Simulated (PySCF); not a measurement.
**Ra(OCH3)2: a change of charge**

Aim: at the relaxed geometry of Ra(OCH3)2, try a change of charge. The structure is generated, not taken from experiment.

Method: PBE0, Ra CRENBL with ECP78, O def2-SVP, C def2-SVP, H def2-SVP; scalar-relativistic core potentials, no spin–orbit coupling; program: PySCF 2.14.0.

1 further run of the same task is left out (for a known fault of the program).

## (1) Starting geometry

11 atoms, charge 0, spin multiplicity 1.

Bond lengths: Ra1–O2 2.357 Å, Ra1–O7 2.357 Å, O2–C3 1.369 Å, C3–H4 1.115 Å, C3–H5 1.115 Å, C3–H6 1.115 Å, O7–C8 1.369 Å, C8–H9 1.115 Å, C8–H10 1.115 Å, C8–H11 1.115 Å. Angles: O2–Ra1–O7 112.4°, Ra1–O2–C3 168.0°, O2–C3–H4 113.0°, O2–C3–H5 113.5°, O2–C3–H6 113.4°, H4–C3–H5 105.5°, H4–C3–H6 105.4°, H5–C3–H6 105.3°, Ra1–O7–C8 168.0°, O7–C8–H9 113.0°, O7–C8–H10 113.4°, O7–C8–H11 113.5°, H9–C8–H10 105.4°, H9–C8–H11 105.5°, H10–C8–H11 105.3°.

As a file:

```xyz
11
charge 0, multiplicity 1
Ra    0.00000   -0.00525   -0.39200
O     1.95940    0.00518    0.91883
C     2.91308    0.01126    1.90063
H     3.93334    0.24682    1.51670
H     2.71810    0.75826    2.70485
H     3.01326   -0.96724    2.42562
O    -1.95940    0.00518    0.91883
C    -2.91308    0.01126    1.90063
H    -3.93334    0.24682    1.51670
H    -3.01326   -0.96724    2.42562
H    -2.71810    0.75826    2.70485
```

Formal oxidation states: Ra +2. An earlier session relaxed this geometry at PBE0, Ra CRENBL with ECP78, O def2-SVP, C def2-SVP, H def2-SVP (singlet, point group Cs).

Its energy there is -253.973896 Eh.

## (2) One electron removed, multiplicity 2

The input, run.py (the lines that set the calculation):

```python
mol = gto.M(atom='''
Ra     0.00000    -0.00525    -0.39200
O      1.95940     0.00518     0.91883
C      2.91308     0.01126     1.90063
H      3.93334     0.24682     1.51670
H      2.71810     0.75826     2.70485
H      3.01326    -0.96724     2.42562
O     -1.95940     0.00518     0.91883
C     -2.91308     0.01126     1.90063
H     -3.93334     0.24682     1.51670
H     -3.01326    -0.96724     2.42562
H     -2.71810     0.75826     2.70485''',
    basis={'Ra': 'CRENBL', 'O': 'def2-SVP', 'C': 'def2-SVP', 'H': 'def2-SVP'},
    ecp={'Ra': 'CRENBL'},
    charge=1, spin=1)
mf = dft.UKS(mol, xc='PBE0')
mf.grids.atom_grid = (50, 194)
mf = mf.density_fit()  # fitting sets: Ra AutoAux, O def2-universal-JKFIT, C def2-universal-JKFIT, H def2-universal-JKFIT
mf.conv_tol = 1e-08; mf.max_cycle = 55
mf.kernel(dm0)  # dm0: the density of the relaxed state
```

The run is started by

```sh
$ OMP_NUM_THREADS=2 python run.py
```

Output:

```text
init E= -253.980417003589
cycle= 1 E= -253.656720680681  delta_E= 0.324  |g|= 0.302  |ddm|= 0.753
  HOMO = -0.457336308881  LUMO = -0.425421167071  gap/eV = 0.86846
cycle= 2 E= -253.596219404186  delta_E= 0.0605  |g|= 0.513  |ddm|= 1.01
  HOMO = -0.38577201737  LUMO = -0.349973780261  gap/eV = 0.97412
cycle= 3 E= -253.703943880422  delta_E= -0.108  |g|= 0.04  |ddm|= 0.474
  HOMO = -0.373932308809  LUMO = -0.33736588677  gap/eV = 0.99502
cycle= 4 E= -253.70471103682  delta_E= -0.000767  |g|= 0.0207  |ddm|= 0.0733
  HOMO = -0.371561169694  LUMO = -0.33454587735  gap/eV = 1.00724
cycle= 5 E= -253.704967020596  delta_E= -0.000256  |g|= 0.00448  |ddm|= 0.0244
  HOMO = -0.371381717696  LUMO = -0.334195783398  gap/eV = 1.01188
cycle= 6 E= -253.704984973657  delta_E= -1.8e-05  |g|= 0.00184  |ddm|= 0.0105
  HOMO = -0.371385278596  LUMO = -0.334157795393  gap/eV = 1.01301
cycle= 7 E= -253.704987353561  delta_E= -2.38e-06  |g|= 0.000377  |ddm|= 0.00334
  HOMO = -0.371407291455  LUMO = -0.334169494859  gap/eV = 1.01329
cycle= 8 E= -253.704987584979  delta_E= -2.31e-07  |g|= 0.000146  |ddm|= 0.00127
  HOMO = -0.371403731594  LUMO = -0.334165886636  gap/eV = 1.01329
cycle= 9 E= -253.704987706539  delta_E= -1.22e-07  |g|= 0.000101  |ddm|= 0.000901
  HOMO = -0.371401421434  LUMO = -0.334164627078  gap/eV = 1.01326
cycle= 10 E= -253.704987837137  delta_E= -1.31e-07  |g|= 9.44e-05  |ddm|= 0.00105
  HOMO = -0.371398519928  LUMO = -0.3341630118  gap/eV = 1.01323
cycle= 11 E= -253.704988085795  delta_E= -2.49e-07  |g|= 9.75e-05  |ddm|= 0.00216
  HOMO = -0.371398096845  LUMO = -0.334163128783  gap/eV = 1.01322
cycle= 12 E= -253.704988200492  delta_E= -1.15e-07  |g|= 0.000149  |ddm|= 0.00116
  HOMO = -0.371381566292  LUMO = -0.334148709185  gap/eV = 1.01316
cycle= 13 E= -253.704988974376  delta_E= -7.74e-07  |g|= 4.4e-05  |ddm|= 0.0102
  HOMO = -0.371379835061  LUMO = -0.334152415955  gap/eV = 1.01301
cycle= 14 E= -253.704989161544  delta_E= -1.87e-07  |g|= 1.53e-05  |ddm|= 0.00679
  HOMO = -0.371382052698  LUMO = -0.33415849242  gap/eV = 1.01290
cycle= 15 E= -253.704989167813  delta_E= -6.27e-09  |g|= 7.65e-06  |ddm|= 0.00111
  HOMO = -0.371382646095  LUMO = -0.334159176772  gap/eV = 1.01290
Extra cycle  E= -253.704989167861  delta_E= -4.76e-11  |g|= 7.81e-06  |ddm|= 2.22e-05
converged SCF energy = -253.704989167861  <S^2> = 0.76242327  2S+1 = 2.0123849
```

Run time: 5.5 s. Hardware: 2 threads of Arm Neoverse V2, shared host.

Result: E = -253.704989 Eh (+7.317 eV from the relaxed state), HOMO -10.11 eV, LUMO -9.09 eV (over both spins), ⟨S²⟩ = 0.762, Mulliken charge on Ra1 +1.46 e. 

## (3) One electron added, multiplicity 2

Edit run.py (the lines that set the calculation) of step 2 so:

```diff
@@ -14,3 +14,3 @@
     ecp={'Ra': 'CRENBL'},
-    charge=1, spin=1)
+    charge=-1, spin=1)
 mf = dft.UKS(mol, xc='PBE0')
```

The run is started by

```sh
$ OMP_NUM_THREADS=2 python run.py
```

Output:

```text
init E= -253.979850197074
  HOMO = -0.053075320783  LUMO = -0.0518305125858  gap/eV = 0.03387
cycle= 1 E= -253.980671947944  delta_E= -0.000822  |g|= 0.0832  |ddm|= 2.51
  HOMO = 0.0407244033097  LUMO = 0.0978029993852  gap/eV = 1.55319
cycle= 2 E= -253.989443161869  delta_E= -0.00877  |g|= 0.0502  |ddm|= 2.74
  HOMO = 0.0267441146106  LUMO = 0.0830506943748  gap/eV = 1.53218
cycle= 3 E= -253.991254632714  delta_E= -0.00181  |g|= 0.0106  |ddm|= 0.276
  HOMO = 0.0245049406641  LUMO = 0.0806406150363  gap/eV = 1.52753
cycle= 4 E= -253.991326327291  delta_E= -7.17e-05  |g|= 0.00728  |ddm|= 0.0662
  HOMO = 0.0240038177093  LUMO = 0.0800748286882  gap/eV = 1.52577
cycle= 5 E= -253.991357251517  delta_E= -3.09e-05  |g|= 0.00278  |ddm|= 0.0395
  HOMO = 0.0239499645218  LUMO = 0.0800155589552  gap/eV = 1.52562
cycle= 6 E= -253.991362758881  delta_E= -5.51e-06  |g|= 0.00125  |ddm|= 0.0156
  HOMO = 0.0239447781948  LUMO = 0.079960672602  gap/eV = 1.52427
cycle= 7 E= -253.991364691586  delta_E= -1.93e-06  |g|= 0.000316  |ddm|= 0.0105
  HOMO = 0.0239514015513  LUMO = 0.0799469322507  gap/eV = 1.52372
cycle= 8 E= -253.991364868847  delta_E= -1.77e-07  |g|= 8.99e-05  |ddm|= 0.00295
  HOMO = 0.0239557960219  LUMO = 0.0799456875106  gap/eV = 1.52356
cycle= 9 E= -253.991364897441  delta_E= -2.86e-08  |g|= 1.9e-05  |ddm|= 0.00158
  HOMO = 0.0239571592449  LUMO = 0.079947473895  gap/eV = 1.52357
cycle= 10 E= -253.991364899075  delta_E= -1.63e-09  |g|= 5.19e-06  |ddm|= 0.000331
  HOMO = 0.0239580327936  LUMO = 0.0799489700769  gap/eV = 1.52359
Extra cycle  E= -253.991364899185  delta_E= -1.1e-10  |g|= 3.42e-06  |ddm|= 6.21e-05
converged SCF energy = -253.991364899185  <S^2> = 0.75028302  2S+1 = 2.000283
```

Run time: 4.1 s. Hardware: 2 threads of Arm Neoverse V2, shared host.

Read off: E = -253.991365 Eh (-0.475 eV from the relaxed state), HOMO 0.65 eV, LUMO 2.18 eV (over both spins), ⟨S²⟩ = 0.750, Mulliken charge on Ra1 +0.29 e. The highest filled level lies above zero; it isn't the detachment energy.

## (4) The states side by side

| state | energy from the relaxed state (eV) | ⟨S²⟩ | time |
| --- | --- | --- | --- |
| charge 0, singlet, vacuum (relaxed) | 0 | 0.00 |  |
| charge -1, doublet, vacuum | -0.48 | 0.75 | 4.1 s |
| charge +1, doublet, vacuum | 7.32 | 0.76 | 5.5 s |

An electron taken off or put on is at rest in vacuum. 

Adding an electron vertically releases 0.48 eV (doublet). These are double-zeta-type bases without diffuse functions. Spin–orbit coupling is left out.
